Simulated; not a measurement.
# RaS (WC type): the equilibrium volume, part 2 of 4

Aim: the volume at which the pressure of RaS (WC type) vanishes. The cell was built by placing the elements on the sites of a structure type; the runs don't test whether it is the stable form.

DFT PBEsol, scalar-relativistic, plane waves, PAW. Earlier steps stand in the parts before.

## Step 5: Volume 36.946 Å³/atom, shape and atoms relaxed (PBEsol, 6×6×4 mesh)

input.yaml

```yaml
crystal:
  lattice:
    - [4.5644255982, -1.0e-10, 0.0]
    - [-2.282212799, 3.9529085217, 0.0]
    - [0.0, 0.0, 4.0953659514]
  atoms:
    - { symbol: Ra, position: [0.0, 0.0, 0.0] }
    - { symbol: S, position: [0.6666666667, 0.3333333333, 0.5] }
basis:
  ecutwfc: 600
  ecutrho_ratio: 5
kpoints:
  mp_grid: { grid: [6, 6, 4] }
hamiltonian:
  xc: pbesol
scf:
  occupations: { method: gaussian, width: 0.05 }
output:
  forces: true
  stress: true
  eigenvalues: true
relax:
  f_tol: 0.04
  max_steps: 40
  cell: { stress_tol: 0.4, fix: [volume] }
```

Standard output:

```text
Warning: RAYON_NUM_THREADS=4 ignored (pool sized by the plan → 4); use --threads N
Engine: dft, x86_64-unknown-linux-gnu
Pseudopotentials: kind: paw
Pseudopotential: Ra, paw, valence charge 20, recommended cutoff 540 eV (normal), Ra.paw
Pseudopotential: S, paw, valence charge 6, recommended cutoff 420 eV (normal), S.paw
Functional definition: PBEsol
  exchange = pbesol_x
  correlation = pbesol_c
Crystal: 2 atoms, lattice volume = 73.892 Å³
Basis set: ecut = 600 eV, 2471 PW (Γ), exchange–correlation on 90×90×80 points (8 copies of the dense FFT grid, shifted against one another)
Bands: 17, of which v1, the nominal top of the filled ones, is band 13 counted from 1 (12 counted from 0)
Symmetry: 12 space group operations
Space group: P-6m2 (ITA 187), of the structure as read, at distance tolerance 4.2e-5 Å
k-points: 21 of 144 (time reversal used)
Non-local potential: Ra, projectors of the file, l = 0: 3, l = 1: 3, l = 2: 3, l = 3: 3
Non-local potential: S, projectors of the file, l = 0: 2, l = 1: 2, l = 2: 2
PAW form: soft (Blöchl's): semilocal exchange-correlation on the pseudo side does not see the compensation charge
PAW frozen core: Ra, regenerated for the run's functional, and the local potential with it (the file was generated under x = pbe(κ = 0.804, μ = 0.2195149727645171), c = pbe(β = 0.06672455060314922))
PAW frozen core: S, regenerated for the run's functional, and the local potential with it (the file was generated under x = pbe(κ = 0.804, μ = 0.2195149727645171), c = pbe(β = 0.06672455060314922))
PAW one-centre angular grid: Ra, 590 points (default); XC on 64 Gauss nodes
PAW one-centre angular grid: S, 110 points (default); XC on 64 Gauss nodes
Initial density: superposition of atomic densities (chi_scale 0.1, normalization cell, long waves kept (reshape's long-wave potential 0.00 eV rms))
Initial wavefunctions: pseudopotential atomic-orbital guess
Functional: x = pbesol(κ = 0.804, μ = 0.12345679012345678), c = pbesol(β = 0.046)
SCF iter   1: F=—  HF=-16074.198197 eV  |F-HF|=—  |Δ(HF+E_count)|=         —  Δρ=2.46e-2  dr2=7.96e-1  ethr=3.10e-3  ⟨swp⟩=7.7  Hψ=2310  notcnv=0
preconditioner: auto → Resta (q_TF=auto, 2.292 Å⁻¹)  ε∞=3.1  [insulator: Δε(μ)=1.556 eV  Ē_g=11.142 eV  σ=0.050 eV  W_gap=1.00  n_scr=20 (ndim 8)  ℏωp=16.2 eV  f_vac=0.000  D(μ)=0.00/eV (n_scr^D=0)  ε∞_Penn≈3.1]
SCF iter   2: F=—  HF=-16073.986332 eV  |F-HF|=—  |Δ(HF+E_count)|=   2.12e-1  Δρ=1.20e-2  dr2=2.09e-1  ethr=3.06e-3  ⟨swp⟩=3.0  Hψ=677  notcnv=0
SCF iter   3: F=—  HF=-16073.939607 eV  |F-HF|=—  |Δ(HF+E_count)|=   4.67e-2  Δρ=3.91e-3  dr2=1.94e-2  ethr=8.03e-4  ⟨swp⟩=3.0  Hψ=648  notcnv=0
SCF iter   4: F=—  HF=-16073.945062 eV  |F-HF|=—  |Δ(HF+E_count)|=   5.45e-3  Δρ=1.08e-3  dr2=1.50e-3  ethr=7.45e-5  ⟨swp⟩=2.0  Hψ=573  notcnv=0
SCF iter   5: F=—  HF=-16073.946590 eV  |F-HF|=—  |Δ(HF+E_count)|=   1.53e-3  Δρ=2.39e-4  dr2=5.15e-5  ethr=5.76e-6  ⟨swp⟩=2.0  Hψ=551  notcnv=0
SCF iter   6: F=—  HF=-16073.946700 eV  |F-HF|=—  |Δ(HF+E_count)|=   1.10e-4  Δρ=5.91e-5  dr2=3.17e-6  ethr=1.98e-7  ⟨swp⟩=2.0  Hψ=519  notcnv=0
SCF iter   7: F=-16073.946706 eV  HF=-16073.946706 eV  |F-HF|=3.19e-8  |Δ(HF+E_count)|=   6.63e-6  Δρ=7.09e-6  dr2=2.81e-8  ethr=3.85e-10  ⟨swp⟩=6.5  Hψ=2343  notcnv=0
SCF 1 converged in 7 iterations: F = -16073.946706 eV  dr2 = 2.81e-8
relax step   1: F+E_penalty+E_count = -16073.94670636 eV  Δ(F+E_penalty+E_count) = +0.000e0 eV  max|allowed force component| = 4.626e-17 eV/Å  Δτ_max = 0.0000 Å  P = -2.739 GPa  Ω = 73.892 Å³  fix = [volume]  reactions: volume -2.739 GPa  (7 SCF iters, dr2 threshold 1.00e-7 eV, accepted)
Initial density: handed on by an earlier stage of this run
Initial wavefunctions: pseudopotential atomic-orbital guess (no wavefunctions were taken with the density)
iter 1 solved again at ethr=2.44e-7 eV; its pass at ethr=3.10e-3 eV (dr2=6.34e-5 eV) is discarded
SCF iter   1: F=—  HF=-16073.946713 eV  |F-HF|=—  |Δ(HF+E_count)|=         —  Δρ=7.00e-6  dr2=2.78e-8  ethr=2.44e-7  ⟨swp⟩=3.3  Hψ=3330  notcnv=0
eigensolver tolerance schedule: the retry pair's looser diagonalisation over-reported the residual by 2280.64 of it (diagonalisation noise at 0.22 of the residual, at the tolerance the schedule requests for it); recorded, not acted on — ethr = c·dr2/N_el stays at c = 1.0e-1
preconditioner: auto → Resta (q_TF=auto, 2.292 Å⁻¹)  ε∞=3.1  [insulator: Δε(μ)=1.854 eV  Ē_g=11.117 eV  σ=0.050 eV  W_gap=1.00  n_scr=20 (ndim 8)  ℏωp=16.2 eV  f_vac=0.069  D(μ)=0.00/eV (n_scr^D=0)  ε∞_Penn≈3.1]
SCF iter   2: F=—  HF=-16073.946706 eV  |F-HF|=—  |Δ(HF+E_count)|=   6.46e-6  Δρ=4.14e-6  dr2=1.03e-8  ethr=1.07e-10  ⟨swp⟩=3.1  Hψ=807  notcnv=0
SCF iter   3: F=-16073.946706 eV  HF=-16073.946706 eV  |F-HF|=6.64e-10  |Δ(HF+E_count)|=   1.66e-8  Δρ=9.31e-7  dr2=1.21e-9  ethr=4.92e-12  ⟨swp⟩=5.5  Hψ=2036  notcnv=0
SCF 2 converged in 3 iterations: F = -16073.946706 eV  dr2 = 1.21e-9
relax step   2: F+E_penalty+E_count = -16073.94670636 eV  Δ(F+E_penalty+E_count) = -6.379e-9 eV  max|allowed force component| = 5.551e-17 eV/Å  Δτ_max = 0.0000 Å  P = -2.739 GPa  Ω = 73.892 Å³  fix = [volume]  reactions: volume -2.739 GPa  stress off target by 3.50e-1 GPa on what of the cell is left free  SCF on the basis re-selected at this cell (its energy is not comparable with the rows above)  (3 SCF iters)
basis re-selected at this cell: Δ(F+E_penalty+E_count) = -6.379e-9 eV, ΔP = +0.000 GPa vs the last step (what re-selecting the basis moved, of the pressure what is left beyond the Pulay correction that the steps carried, after the strain that the cell walked since its last selection, with what the two solves' SCF thresholds leave and, on support functions, any second-order correction that the steps lacked; it is no measure of the basis error at this ecutwfc). This SCF's stress stands 3.50e-1 GPa from its target on what of the cell is left free (relax.cell.stress_tol is 4.00e-1 GPa) and its largest allowed force component is 5.55e-17 eV/Å (relax.f_tol is 4.00e-2 eV/Å): within both
SCF converged after 3 iterations
Free energy (F): -16073.946706 eV
Harris-Foulkes:  -16073.946706 eV  (|F-HF|=6.64e-10)
Internal energy: -16073.946706 eV  (E = F + TS)
E sigma→0 (E₀):  -16073.946706 eV
Fermi energy:    8.007180 eV
--- Per-component energies (eV) ---
  E_band       = -588.887126
  E_kinetic    = 431.166330
  E_local      = -3299.252144  (includes V_loc(G=0)·N_el)
  E_nonlocal   = 516.615399
  E_hartree    = 1236.686306
  E_xc         = -690.431955
  E_vxc        = -283.531068  (∫ρ·V_xc dr)
  E_paw        = -11844.101117  (= ΣΔE_a)
  E_vpaw       = -427.257865  (= ΣTr[D̂ρ^β])
  E_aug_tail   = 0.000232  (compensation charges beyond the density's cutoff)
  E_ewald      = -2424.909922
  E_core_change = 0.280164  (= ΣΔE_core)
  E_smearing   = -0.000000  (= −TS)
  E_closure    = 0.000000  (closes the sum)
  Σ components = -16073.946706   (vs F -16073.946706, Δ=0.00e0)
--- Forces (eV/Å), atoms counted from 1 ---
  atom   1  Ra    -0.00000000     0.00000000     0.00000000
  atom   2  S      0.00000000    -0.00000000    -0.00000000
  max |Σ_I F_I| component: 1.85e-17 eV/Å
--- Stress (GPa, compression-positive) ---
       -2.913863       0.000000       0.000000
        0.000000      -2.913863       0.000000
        0.000000       0.000000      -2.389244
  P = ⅓ Tr σ = -2.7390 GPa (-27.390 kbar)
--- Band table (eV; the first three rows and the last of 21) ---
  k-point 0: bands = ["-55.5343", "-55.5343", "-55.5263", "-55.5211", "-55.5211", "-21.6127", "-3.4983", "-3.1984", "-3.1984", "-3.0130", "6.3144", "6.3144", "7.0802", "8.9341", "9.4279", "12.6368", "12.6368"]
  k-point 1: bands = ["-55.5343", "-55.5343", "-55.5261", "-55.5211", "-55.5211", "-21.5920", "-4.3221", "-3.1392", "-3.1392", "-2.3176", "5.6016", "6.3547", "6.3547", "10.2941", "10.9838", "11.4452", "11.4452"]
  k-point 2: bands = ["-55.5343", "-55.5343", "-55.5259", "-55.5212", "-55.5212", "-21.5710", "-4.7917", "-3.0784", "-3.0784", "-1.9329", "4.6761", "6.3682", "6.3682", "11.2638", "11.2638", "11.4519", "11.8930"]
  k-point 20: bands = ["-55.5342", "-55.5342", "-55.5258", "-55.5212", "-55.5212", "-21.5482", "-3.8037", "-3.5110", "-3.4177", "-3.2402", "5.1860", "5.8908", "6.8446", "11.2647", "12.4033", "12.5231", "13.0580"]
--- Relaxed structure (1 steps of the walk, 1 accepted, 1 SCFs on fresh bases) ---
  F+E_penalty+E_count = -16073.94670636 eV   max|allowed force component| = 5.551e-17 eV/Å   (the final SCF, on the basis selected at the relaxed cell)
  cell:  # Å, volume = 73.8917 Å³
    - [4.564425598156593, -1.0773494805821448e-10, 0.0]
    - [-2.282212798984995, 3.952908521741459, 0.0]
    - [0.0, 0.0, 4.0953659514]
  atoms:
    - { symbol: Ra, position: [-3.700743415524894e-17, 0.0, 0.0] }
    - { symbol: S, position: [0.6666666666666666, 0.3333333333333333, 0.5] }
```

Run time: 18 s. Hardware: 4 threads of an x86-64 CPU, shared host; peak memory 0.52 GiB.

The steps of the relaxation:

```csv
step,energy from step 1 (meV/atom),largest force component (eV/Å),pressure (GPa),volume (Å³/atom)
1,0.0,0.000,-2.74,36.946
2,0.0,0.000,-2.74,36.946
```

Step 1 is the start. Step 2 repeats the geometry before it on a plane-wave basis chosen anew for the final cell, which leaves the energy as it was.

Read off: volume 36.946 Å³/atom, pressure -2.74 GPa, mesh gap 1.85 eV.

## Step 6: Volume 35.099 Å³/atom, shape and atoms relaxed (PBEsol, 6×6×4 mesh)

input.yaml: that of step 5 with these lines changed.

```diff
@@ -2,5 +2,5 @@
   lattice:
-    - [4.5644255982, -1.0e-10, 0.0]
-    - [-2.282212799, 3.9529085217, 0.0]
-    - [0.0, 0.0, 4.0953659514]
+    - [4.4870475041, -1.0e-10, 0.0]
+    - [-2.243523752, 3.8858971266, 0.0]
+    - [0.0, 0.0, 4.025939557]
   atoms:
```

Standard output:

```text
Warning: RAYON_NUM_THREADS=4 ignored (pool sized by the plan → 4); use --threads N
[... 7 set-up lines as earlier in the session ...]
Crystal: 2 atoms, lattice volume = 70.197 Å³
Basis set: ecut = 600 eV, 2279 PW (Γ), exchange–correlation on 90×90×72 points (8 copies of the dense FFT grid, shifted against one another)
Bands: 17, of which v1, the nominal top of the filled ones, is band 13 counted from 1 (12 counted from 0)
[... 1 set-up line as earlier in the session ...]
Space group: P-6m2 (ITA 187), of the structure as read, at distance tolerance 4.1e-5 Å
k-points: 21 of 144 (time reversal used)
[... 10 set-up lines as earlier in the session ...]
SCF iter   1: F=—  HF=-16074.242449 eV  |F-HF|=—  |Δ(HF+E_count)|=         —  Δρ=2.50e-2  dr2=7.75e-1  ethr=3.10e-3  ⟨swp⟩=7.6  Hψ=2314  notcnv=0
preconditioner: auto → Resta (q_TF=auto, 2.312 Å⁻¹)  ε∞=3.2  [insulator: Δε(μ)=1.579 eV  Ē_g=11.248 eV  σ=0.050 eV  W_gap=1.00  n_scr=20 (ndim 8)  ℏωp=16.6 eV  f_vac=0.000  D(μ)=0.00/eV (n_scr^D=0)  ε∞_Penn≈3.2]
SCF iter   2: F=—  HF=-16074.034710 eV  |F-HF|=—  |Δ(HF+E_count)|=   2.08e-1  Δρ=1.23e-2  dr2=2.08e-1  ethr=2.98e-3  ⟨swp⟩=3.0  Hψ=675  notcnv=0
SCF iter   3: F=—  HF=-16073.985835 eV  |F-HF|=—  |Δ(HF+E_count)|=   4.89e-2  Δρ=3.79e-3  dr2=1.73e-2  ethr=8.01e-4  ⟨swp⟩=3.0  Hψ=648  notcnv=0
SCF iter   4: F=—  HF=-16073.990802 eV  |F-HF|=—  |Δ(HF+E_count)|=   4.97e-3  Δρ=1.08e-3  dr2=1.29e-3  ethr=6.64e-5  ⟨swp⟩=2.1  Hψ=572  notcnv=0
SCF iter   5: F=—  HF=-16073.992086 eV  |F-HF|=—  |Δ(HF+E_count)|=   1.28e-3  Δρ=2.63e-4  dr2=5.18e-5  ethr=4.96e-6  ⟨swp⟩=2.0  Hψ=538  notcnv=0
SCF iter   6: F=—  HF=-16073.992183 eV  |F-HF|=—  |Δ(HF+E_count)|=   9.69e-5  Δρ=6.06e-5  dr2=2.98e-6  ethr=1.99e-7  ⟨swp⟩=2.1  Hψ=547  notcnv=0
SCF iter   7: F=-16073.992189 eV  HF=-16073.992189 eV  |F-HF|=2.58e-8  |Δ(HF+E_count)|=   5.71e-6  Δρ=6.70e-6  dr2=2.12e-8  ethr=3.85e-10  ⟨swp⟩=6.6  Hψ=2347  notcnv=0
SCF 1 converged in 7 iterations: F = -16073.992189 eV  dr2 = 2.12e-8
relax step   1: F+E_penalty+E_count = -16073.99218883 eV  Δ(F+E_penalty+E_count) = +0.000e0 eV  max|allowed force component| = 1.018e-16 eV/Å  Δτ_max = 0.0000 Å  P = -1.128 GPa  Ω = 70.197 Å³  fix = [volume]  reactions: volume -1.128 GPa  (7 SCF iters, dr2 threshold 1.00e-7 eV, accepted)
[... 11 lines left out ...]
relax step   2: F+E_penalty+E_count = -16073.99383841 eV  Δ(F+E_penalty+E_count) = -1.650e-3 eV  max|allowed force component| = 5.985e-17 eV/Å  Δτ_max = 0.0000 Å  P = -1.212 GPa  Ω = 70.197 Å³  energy of the carried Pulay correction = -4.017e-7 eV  fix = [volume]  reactions: volume -1.212 GPa  (5 SCF iters, dr2 threshold 2.00e-7 eV, accepted)
[... 9 lines left out ...]
relax step   3: F+E_penalty+E_count = -16073.99383884 eV  Δ(F+E_penalty+E_count) = -4.341e-7 eV  max|allowed force component| = 5.985e-17 eV/Å  Δτ_max = 0.0000 Å  P = -1.212 GPa  Ω = 70.197 Å³  fix = [volume]  reactions: volume -1.212 GPa  stress off target by 1.41e-1 GPa on what of the cell is left free  SCF on the basis re-selected at this cell (its energy is not comparable with the rows above)  (3 SCF iters)
basis re-selected at this cell: Δ(F+E_penalty+E_count) = -4.341e-7 eV, ΔP = +0.000 GPa vs the last step (what re-selecting the basis moved, of the pressure what is left beyond the Pulay correction that the steps carried, after the strain that the cell walked since its last selection, with what the two solves' SCF thresholds leave and, on support functions, any second-order correction that the steps lacked; it is no measure of the basis error at this ecutwfc). The dense FFT grid was sized anew with the basis: this SCF ran on 40×40×40 points, the steps before it on 45×45×36, so part of this shift can come from that change (see relax.cell in the input reference). This SCF's stress stands 1.41e-1 GPa from its target on what of the cell is left free (relax.cell.stress_tol is 4.00e-1 GPa) and its largest allowed force component is 5.98e-17 eV/Å (relax.f_tol is 4.00e-2 eV/Å): within both
SCF converged after 3 iterations
Free energy (F): -16073.993839 eV
Harris-Foulkes:  -16073.993839 eV  (|F-HF|=1.41e-8)
Internal energy: -16073.993839 eV  (E = F + TS)
E sigma→0 (E₀):  -16073.993839 eV
Fermi energy:    8.565062 eV
--- Per-component energies (eV) ---
  E_band       = -572.221718
  E_kinetic    = 432.466316
  E_local      = -3230.312450  (includes V_loc(G=0)·N_el)
  E_nonlocal   = 516.801290
  E_hartree    = 1210.228788
  E_xc         = -691.030121
  E_vxc        = -284.325116  (∫ρ·V_xc dr)
  E_paw        = -11844.154499  (= ΣΔE_a)
  E_vpaw       = -427.309676  (= ΣTr[D̂ρ^β])
  E_aug_tail   = 0.000227  (compensation charges beyond the density's cutoff)
  E_ewald      = -2468.273554
  E_core_change = 0.280164  (= ΣΔE_core)
  E_smearing   = -0.000000  (= −TS)
  E_closure    = -0.000000  (closes the sum)
  Σ components = -16073.993839   (vs F -16073.993839, Δ=0.00e0)
--- Forces (eV/Å), atoms counted from 1 ---
  atom   1  Ra     0.00000000     0.00000000     0.00000000
  atom   2  S      0.00000000    -0.00000000    -0.00000000
  max |Σ_I F_I| component: 3.70e-17 eV/Å
--- Stress (GPa, compression-positive) ---
       -1.141318      -0.000000      -0.000000
       -0.000000      -1.141318       0.000000
       -0.000000       0.000000      -1.353293
  P = ⅓ Tr σ = -1.2120 GPa (-12.120 kbar)
--- Band table (eV; the first three rows and the last of 21) ---
  k-point 0: bands = ["-54.8124", "-54.8124", "-54.7997", "-54.7955", "-54.7955", "-20.9182", "-3.0342", "-2.4943", "-2.4943", "-2.3362", "6.8573", "6.8573", "7.6197", "9.5104", "10.0715", "13.3071", "13.3071"]
  k-point 1: bands = ["-54.8124", "-54.8124", "-54.7995", "-54.7955", "-54.7955", "-20.8951", "-3.8626", "-2.4296", "-2.4296", "-1.6155", "6.0825", "6.8916", "6.8916", "10.9259", "11.5995", "12.0649", "12.0649"]
  k-point 2: bands = ["-54.8124", "-54.8124", "-54.7992", "-54.7956", "-54.7956", "-20.8718", "-4.3552", "-2.3629", "-2.3629", "-1.1797", "5.1045", "6.8968", "6.8968", "11.8514", "11.8514", "12.0578", "12.5796"]
  k-point 20: bands = ["-54.8124", "-54.8124", "-54.7992", "-54.7956", "-54.7956", "-20.8404", "-3.1649", "-2.9044", "-2.7845", "-2.7623", "5.6002", "6.4590", "7.4589", "11.9054", "13.1207", "13.3780", "13.7504"]
--- Relaxed structure (2 steps of the walk, 2 accepted, 1 SCFs on fresh bases) ---
  F+E_penalty+E_count = -16073.99383884 eV   max|allowed force component| = 5.985e-17 eV/Å   (the final SCF, on the basis selected at the relaxed cell)
  cell:  # Å, volume = 70.1971 Å³
    - [4.463489311476137, -7.84533016076324e-11, 1.3093068241201527e-35]
    - [-2.231744655670126, 3.865495133297875, -1.4105820593888727e-35]
    - [1.1747569265957321e-35, -7.831712843971549e-36, 4.06854933818616]
  atoms:
    - { symbol: Ra, position: [-3.7007434155248937e-17, -1.5859853262809536e-33, 0.0] }
    - { symbol: S, position: [0.6666666666666665, 0.33333333333333326, 0.4999999999999999] }
```

Wall time 24 s (4 threads of an x86-64 CPU, shared host); peak memory 0.52 GiB.

Relaxation path:

```csv
step,energy from step 1 (meV/atom),largest force component (eV/Å),pressure (GPa),volume (Å³/atom)
1,0.0,0.000,-1.13,35.099
2,-0.8,0.000,-1.21,35.099
3,-0.8,0.000,-1.21,35.099
```

Step 1 is the start. Step 3 repeats the geometry before it on a plane-wave basis chosen anew for the final cell, which leaves the energy as it was.

This gives: volume 35.099 Å³/atom, pressure -1.21 GPa, gap on the mesh 1.89 eV.

[end of part 2 of 4]
